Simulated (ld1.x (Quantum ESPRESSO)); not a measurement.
# Pseudopotential generation for Fe: ultrasoft, PBEsol, part 2 of 2

Task: generate the file, and judge it by its errors in other configurations, its logarithmic derivatives, its ghosts and its cutoff.

ld1.x (Quantum ESPRESSO) 7.5; PBEsol, scalar-relativistic. Step numbers count through all parts.

### Step 3. Transferability test

The input, Fe.test.in:

```
 &input
   title='Fe', zed=26., rel=1, dft='PBESOL', iswitch=2,
   config='[Ar] 3d6 4s2 4p0'
 /
 &test
   file_pseudo='Fe.UPF', nconf=8,
   configts(1)='3s2 3p6 3d6 4s2 4p0',
   configts(2)='3s2 3p6 3d6 4s1 4p0',
   configts(3)='3s2 3p6 3d6 4s0 4p0',
   configts(4)='3s2 3p6 3d5 4s0 4p0',
   configts(5)='3s2 3p6 3d4 4s0 4p0',
   configts(6)='3s2 3p5 3d6 4s2 4p0',
   configts(7)='3s2 3p6 3d7 4s0 4p0',
   configts(8)='3s1 3p6 3d6 4s2 4p0'
 /
```

On the command line:

```
$ ld1.x < Fe.test.in > Fe.test.out
```

Fe.test.out, the pseudopotential blocks, each with the warnings that came before it:

```text
     ---------------------- Testing the pseudopotential ----------------------

     Fe
     scalar relativistic calculation

     atomic number is 26.00   valence charge is 16.00
     dft =PBESOL   lsd =0 sic =0 latt =0  beta=0.20 tr2=1.0E-14
     mesh =1191 r(mesh) = 101.18024 xmin = -7.00 dx = 0.01250

     n l     nl             e AE (Ry)        e PS (Ry)    De AE-PS (Ry)
     1 0     3S   1( 2.00)       -6.89168       -6.89163       -0.00005
     2 1     3P   1( 6.00)       -4.40434       -4.40430       -0.00004
     3 2     3D   1( 6.00)       -0.55338       -0.55335       -0.00004
     2 0     4S   1( 2.00)       -0.39031       -0.39030       -0.00001
     3 1     4P   1( 0.00)       -0.09549       -0.09549       -0.00001

     eps = 2.0E-15  iter =  6

     Etot =   -2542.526533 Ry,   -1271.263267 Ha,  -34592.835770 eV
     Etotps =  -261.622058 Ry,    -130.811029 Ha,   -3559.549439 eV

     Ekin =      64.298570 Ry,      32.149285 Ha,     874.826605 eV
     Encl =    -543.148724 Ry,    -271.574362 Ha,   -7389.914857 eV
     Ehrt =     211.558232 Ry,     105.779116 Ha,    2878.396379 eV
     Ecxc =     -41.242255 Ry,     -20.621128 Ha,    -561.129468 eV
     (Ecc =     -12.691447 Ry,      -6.345723 Ha,    -172.675932 eV)
     Epseu=      46.912119 Ry,      23.456060 Ha,     638.271902 eV

     ---------------------- End of pseudopotential test ----------------------

     ---------------------- Testing the pseudopotential ----------------------

     Fe
     scalar relativistic calculation

     atomic number is 26.00   valence charge is 16.00
     dft =PBESOL   lsd =0 sic =0 latt =0  beta=0.20 tr2=1.0E-14
     mesh =1191 r(mesh) = 101.18024 xmin = -7.00 dx = 0.01250

     n l     nl             e AE (Ry)        e PS (Ry)    De AE-PS (Ry)
     1 0     3S   1( 2.00)       -7.51873       -7.51893        0.00020
     2 1     3P   1( 6.00)       -5.03237       -5.03239        0.00001
     3 2     3D   1( 6.00)       -1.17477       -1.17567        0.00089
     2 0     4S   1( 1.00)       -0.90596       -0.90600        0.00004
     3 1     4P   1( 0.00)       -0.53612       -0.53617        0.00005

     eps = 8.2E-15  iter =  9

     Etot =   -2541.883795 Ry,   -1270.941898 Ha,  -34584.090871 eV
     Etotps =  -260.979259 Ry,    -130.489629 Ha,   -3550.803705 eV
     dEtot_ae =       0.642738 Ry
     dEtot_ps =       0.642800 Ry,   Delta E=      -0.000061 Ry

     Ekin =      63.371535 Ry,      31.685767 Ha,     862.213652 eV
     Encl =    -533.241781 Ry,    -266.620890 Ha,   -7255.124032 eV
     Ehrt =     201.914635 Ry,     100.957317 Ha,    2747.188556 eV
     Ecxc =     -40.882779 Ry,     -20.441389 Ha,    -556.238541 eV
     (Ecc =     -12.691447 Ry,      -6.345723 Ha,    -172.675932 eV)
     Epseu=      47.859132 Ry,      23.929566 Ha,     651.156660 eV

     ---------------------- End of pseudopotential test ----------------------

     ---------------------- Testing the pseudopotential ----------------------

     Fe
     scalar relativistic calculation

     atomic number is 26.00   valence charge is 16.00
     dft =PBESOL   lsd =0 sic =0 latt =0  beta=0.20 tr2=1.0E-14
     mesh =1191 r(mesh) = 101.18024 xmin = -7.00 dx = 0.01250

     n l     nl             e AE (Ry)        e PS (Ry)    De AE-PS (Ry)
     1 0     3S   1( 2.00)       -8.24446       -8.24476        0.00030
     2 1     3P   1( 6.00)       -5.75858       -5.75845       -0.00013
     3 2     3D   1( 6.00)       -1.88776       -1.88983        0.00207
     2 0     4S   1( 0.00)       -1.46946       -1.46985        0.00038
     3 1     4P   1( 0.00)       -1.03466       -1.03513        0.00046

     eps = 4.0E-15  iter =  8

     Etot =   -2540.699320 Ry,   -1270.349660 Ha,  -34567.975261 eV
     Etotps =  -259.794504 Ry,    -129.897252 Ha,   -3534.684303 eV
     dEtot_ae =       1.827214 Ry
     dEtot_ps =       1.827554 Ry,   Delta E=      -0.000340 Ry

     Ekin =      61.846276 Ry,      30.923138 Ha,     841.461446 eV
     Encl =    -521.796005 Ry,    -260.898002 Ha,   -7099.396311 eV
     Ehrt =     191.425597 Ry,      95.712799 Ha,    2604.477931 eV
     Ecxc =     -40.521957 Ry,     -20.260979 Ha,    -551.329313 eV
     (Ecc =     -12.691447 Ry,      -6.345723 Ha,    -172.675932 eV)
     Epseu=      49.251585 Ry,      24.625792 Ha,     670.101945 eV

     ---------------------- End of pseudopotential test ----------------------

     BEWARE! Errors in PS-KS equations
     Warning: n=1, l=0 expected 0 nodes, found 1
     Warning: n=2, l=0 expected 1 nodes, found 4
     Warning: n=2, l=1 expected 0 nodes, found 1
     ---------------------- Testing the pseudopotential ----------------------

     Fe
     scalar relativistic calculation

     atomic number is 26.00   valence charge is 16.00
     dft =PBESOL   lsd =0 sic =0 latt =0  beta=0.20 tr2=1.0E-14
     mesh =1191 r(mesh) = 101.18024 xmin = -7.00 dx = 0.01250

     n l     nl             e AE (Ry)        e PS (Ry)    De AE-PS (Ry)
     1 0     3S   1( 2.00)       -9.61863      -11.73499        2.11635  !
     2 1     3P   1( 6.00)       -7.11442       -9.18666        2.07224  !
     3 2     3D   1( 5.00)       -3.17346       -3.17346        0.00000
     2 0     4S   1( 0.00)       -2.27969       -2.27969        0.00000
     3 1     4P   1( 0.00)       -1.75335       -1.75335        0.00000

     eps = 5.6E-24  iter =  6

     Etot =   -2538.186606 Ry,   -1269.093303 Ha,  -34533.788044 eV
     Etotps =  -107.148656 Ry,     -53.574328 Ha,   -1457.831731 eV
     dEtot_ae =       4.339928 Ry
     dEtot_ps =     154.473402 Ry,   Delta E=    -150.133475 Ry

     Ekin =     -94.457209 Ry,     -47.228605 Ha,   -1285.155799 eV
     Encl =       0.000000 Ry,       0.000000 Ha,       0.000000 eV
     Ehrt =       0.000000 Ry,       0.000000 Ha,       0.000000 eV
     Ecxc =     -12.691447 Ry,      -6.345723 Ha,    -172.675932 eV
     (Ecc =     -12.691447 Ry,      -6.345723 Ha,    -172.675932 eV)

     ---------------------- End of pseudopotential test ----------------------

     BEWARE! Errors in PS-KS equations
     ---------------------- Testing the pseudopotential ----------------------

     Fe
     scalar relativistic calculation

     atomic number is 26.00   valence charge is 16.00
     dft =PBESOL   lsd =0 sic =0 latt =0  beta=0.20 tr2=1.0E-14
     mesh =1191 r(mesh) = 101.18024 xmin = -7.00 dx = 0.01250

     n l     nl             e AE (Ry)        e PS (Ry)    De AE-PS (Ry)
     1 0     3S   1( 2.00)      -11.18304      -13.06139        1.87835  !
     2 1     3P   1( 6.00)       -8.65631      -10.49238        1.83607  !
     3 2     3D   1( 4.00)       -4.65504       -4.65504        0.00000
     2 0     4S   1( 0.00)       -3.19327       -3.19327        0.00000
     3 1     4P   1( 0.00)       -2.58439       -2.58439        0.00000

     eps = 7.6E-24  iter =  6

     Etot =   -2534.287505 Ry,   -1267.143752 Ha,  -34480.738072 eV
     Etotps =  -120.388673 Ry,     -60.194337 Ha,   -1637.971342 eV
     dEtot_ae =       8.239029 Ry
     dEtot_ps =     141.233385 Ry,   Delta E=    -132.994356 Ry

     Ekin =    -107.697226 Ry,     -53.848613 Ha,   -1465.295410 eV
     Encl =       0.000000 Ry,       0.000000 Ha,       0.000000 eV
     Ehrt =       0.000000 Ry,       0.000000 Ha,       0.000000 eV
     Ecxc =     -12.691447 Ry,      -6.345723 Ha,    -172.675932 eV
     (Ecc =     -12.691447 Ry,      -6.345723 Ha,    -172.675932 eV)

     ---------------------- End of pseudopotential test ----------------------

     ---------------------- Testing the pseudopotential ----------------------

     Fe
     scalar relativistic calculation

     atomic number is 26.00   valence charge is 16.00
     dft =PBESOL   lsd =0 sic =0 latt =0  beta=0.20 tr2=1.0E-14
     mesh =1191 r(mesh) = 101.18024 xmin = -7.00 dx = 0.01250

     n l     nl             e AE (Ry)        e PS (Ry)    De AE-PS (Ry)
     1 0     3S   1( 2.00)       -8.07725       -8.05726       -0.01999  !
     2 1     3P   1( 5.00)       -5.57404       -5.55404       -0.02000  !
     3 2     3D   1( 6.00)       -1.64488       -1.62906       -0.01582  !
     2 0     4S   1( 2.00)       -1.04346       -1.04270       -0.00076
     3 1     4P   1( 0.00)       -0.62811       -0.62823        0.00012

     eps = 4.3E-15  iter = 13

     Etot =   -2537.560710 Ry,   -1268.780355 Ha,  -34525.272295 eV
     Etotps =  -256.662932 Ry,    -128.331466 Ha,   -3492.077086 eV
     dEtot_ae =       4.965824 Ry
     dEtot_ps =       4.959127 Ry,   Delta E=       0.006697 Ry

     Ekin =      63.461766 Ry,      31.730883 Ha,     863.441312 eV
     Encl =    -523.442513 Ry,    -261.721256 Ha,   -7121.798199 eV
     Ehrt =     194.798396 Ry,      97.399198 Ha,    2650.367191 eV
     Ecxc =     -40.161640 Ry,     -20.080820 Ha,    -546.426945 eV
     (Ecc =     -12.691447 Ry,      -6.345723 Ha,    -172.675932 eV)
     Epseu=      48.681059 Ry,      24.340530 Ha,     662.339555 eV

     ---------------------- End of pseudopotential test ----------------------

     ---------------------- Testing the pseudopotential ----------------------

     Fe
     scalar relativistic calculation

     atomic number is 26.00   valence charge is 16.00
     dft =PBESOL   lsd =0 sic =0 latt =0  beta=0.20 tr2=1.0E-14
     mesh =1191 r(mesh) = 101.18024 xmin = -7.00 dx = 0.01250

     n l     nl             e AE (Ry)        e PS (Ry)    De AE-PS (Ry)
     1 0     3S   1( 2.00)       -7.12003       -7.12389        0.00386
     2 1     3P   1( 6.00)       -4.64562       -4.64818        0.00256
     3 2     3D   1( 7.00)       -0.84291       -0.84770        0.00479
     2 0     4S   1( 0.00)       -0.78389       -0.78202       -0.00187
     3 1     4P   1( 0.00)       -0.44991       -0.44859       -0.00132

     eps = 7.6E-15  iter = 12

     Etot =   -2542.041982 Ry,   -1271.020991 Ha,  -34586.243109 eV
     Etotps =  -261.141880 Ry,    -130.570940 Ha,   -3553.016286 eV
     dEtot_ae =       0.484552 Ry
     dEtot_ps =       0.480178 Ry,   Delta E=       0.004374 Ry

     Ekin =      61.035201 Ry,      30.517600 Ha,     830.426214 eV
     Encl =    -540.100115 Ry,    -270.050057 Ha,   -7348.436420 eV
     Ehrt =     207.375334 Ry,     103.687667 Ha,    2821.485160 eV
     Ecxc =     -41.411403 Ry,     -20.705702 Ha,    -563.430845 eV
     (Ecc =     -12.691447 Ry,      -6.345723 Ha,    -172.675932 eV)
     Epseu=      51.959103 Ry,      25.979551 Ha,     706.939605 eV

     ---------------------- End of pseudopotential test ----------------------

     ---------------------- Testing the pseudopotential ----------------------

     Fe
     scalar relativistic calculation

     atomic number is 26.00   valence charge is 16.00
     dft =PBESOL   lsd =0 sic =0 latt =0  beta=0.20 tr2=1.0E-14
     mesh =1191 r(mesh) = 101.18024 xmin = -7.00 dx = 0.01250

     n l     nl             e AE (Ry)        e PS (Ry)    De AE-PS (Ry)
     1 0     3S   1( 1.00)       -8.09598       -8.07523       -0.02075  !
     2 1     3P   1( 6.00)       -5.59155       -5.57109       -0.02045  !
     3 2     3D   1( 6.00)       -1.66116       -1.64305       -0.01811  !
     2 0     4S   1( 2.00)       -1.04371       -1.04300       -0.00071
     3 1     4P   1( 0.00)       -0.62796       -0.62825        0.00029

     eps = 4.1E-15  iter = 17

     Etot =   -2535.056796 Ry,   -1267.528398 Ha,  -34491.204816 eV
     Etotps =  -254.159245 Ry,    -127.079622 Ha,   -3458.012689 eV
     dEtot_ae =       7.469737 Ry
     dEtot_ps =       7.462813 Ry,   Delta E=       0.006924 Ry

     Ekin =      64.832157 Ry,      32.416078 Ha,     882.086429 eV
     Encl =    -523.039723 Ry,    -261.519861 Ha,   -7116.317962 eV
     Ehrt =     194.577788 Ry,      97.288894 Ha,    2647.365675 eV
     Ecxc =     -40.138757 Ry,     -20.069378 Ha,    -546.115609 eV
     (Ecc =     -12.691447 Ry,      -6.345723 Ha,    -172.675932 eV)
     Epseu=      49.609290 Ry,      24.804645 Ha,     674.968778 eV

     ---------------------- End of pseudopotential test ----------------------
```

2 tests gave no usable energy difference (3s2 3p6 3d5 4s0 4p0; 3s2 3p6 3d4 4s0 4p0).

Excitation and ionisation energies from 3s2 3p6 3d6 4s2 4p0, with the error of the potential.

| valence configuration | charge | ΔE all-electron (eV) | error AE − PS (meV) |
| --- | --- | --- | --- |
| 3s2 3p6 3d6 4s1 4p0 | +1 | 8.745 | -0.8 |
| 3s2 3p6 3d6 4s0 4p0 | +2 | 24.861 | -4.6 |
| 3s2 3p5 3d6 4s2 4p0 | +1 | 67.563 | +91 |
| 3s2 3p6 3d7 4s0 4p0 | +1 | 6.593 | +60 |
| 3s1 3p6 3d6 4s2 4p0 | +1 | 101.631 | +94 |

### Step 4. Logarithmic derivatives

Taken from the files of the generation run. The phase is arctan(r·u′/u) with u = r·R, unwrapped, with energies in Ry. A pole is an energy at which the radial function vanishes at the test radius. The pseudo phase is shifted by a multiple of π to meet the all-electron one at the reference energy. Levels narrower than the energy grid can be missing from the poles. Left out: s, p, where the overlap operator is not positive , so their phases aren't trusted. The last column is the largest difference on the grid between −1 and +1 Ry.

| channel | radius (bohr) | reference (Ry) | poles AE | poles PS | window around the reference with phases within 0.05 rad (Ry) | largest difference near zero (rad) |
| --- | --- | --- | --- | --- | --- | --- |
| d | 2.14 | -0.55 | -0.24 | -0.24, 4.33 | below 1.8 | 0.002 |

Phases (rad) along the scan:

```tsv
E (Ry)	d AE	d PS
-9.00	1.417	1.415
-8.52	1.413	1.411
-8.04	1.408	1.406
-7.56	1.403	1.401
-7.08	1.397	1.395
-6.60	1.391	1.389
-6.12	1.385	1.382
-5.64	1.377	1.374
-5.16	1.368	1.366
-4.68	1.358	1.355
-4.20	1.346	1.343
-3.72	1.332	1.329
-3.24	1.314	1.311
-2.76	1.291	1.288
-2.28	1.258	1.256
-1.80	1.206	1.204
-1.32	1.096	1.094
-0.84	0.557	0.555
-0.36	-1.461	-1.462
0.12	-1.736	-1.736
0.60	-1.851	-1.852
1.08	-1.956	-1.960
1.56	-2.096	-2.116
2.04	-2.336	-2.438
2.52	-2.821	-3.251
3.00	-3.567	-4.117
3.48	-4.083	-4.466
3.96	-4.333	-4.630
4.44	-4.468	-4.733
4.92	-4.551	-4.815
```

### Step 5. Plane-wave convergence, by spherical Bessel functions

A separate test, outside the generator: the pseudo-atom's Hamiltonian at the reference potential is diagonalised in spherical Bessel functions j_l(qr) that vanish at 20 bohr, with q² up to the cutoff.

No cutoffs are read. The overlap operator is not positive in s, p (lowest eigenvalue -0.270), so the test is not defined there. The ghost test is not conclusive.

### Step 6. Summary of results

The summary covers parts 1 to 2.

| quantity | value |
| --- | --- |
| cutoffs | not determined |
| bound ghosts | not determined |
| largest test error (AE − PS) | +94 meV, for 3s1 3p6 3d6 4s2 4p0 (2 tests unsolved) |
| largest phase difference near zero energy, channels read | 0.002 rad |
| lowest eigenvalue of the overlap (Bessel basis) | -0.270 (p) |
| density cutoff estimated by the generator | 308 Ry |

The overlap operator is not positive definite in s, p, so a plane-wave run would break down once the basis is large enough. The worst unpolarised test, 3s1 3p6 3d6 4s2 4p0, is off by 94 meV on 101.6 eV; by total energies transferability rates as fair where solved. That test lies far up in energy; among those under 40 eV, nearer to bonding, the largest error is 60 meV. Of the tests 2 gave no usable energy difference, which is a warning in itself. No cutoffs are read. Ghosts could not be judged. Near zero energy the phases of the channels with partial waves that could be evaluated agree within 0.002 rad. These are tests on the free atom; a crystal test is still owed.

The calculation behind this took 3.8 s of wall time on one thread of Intel Xeon Platinum 8375C. The machine was shared, so the time is rough.
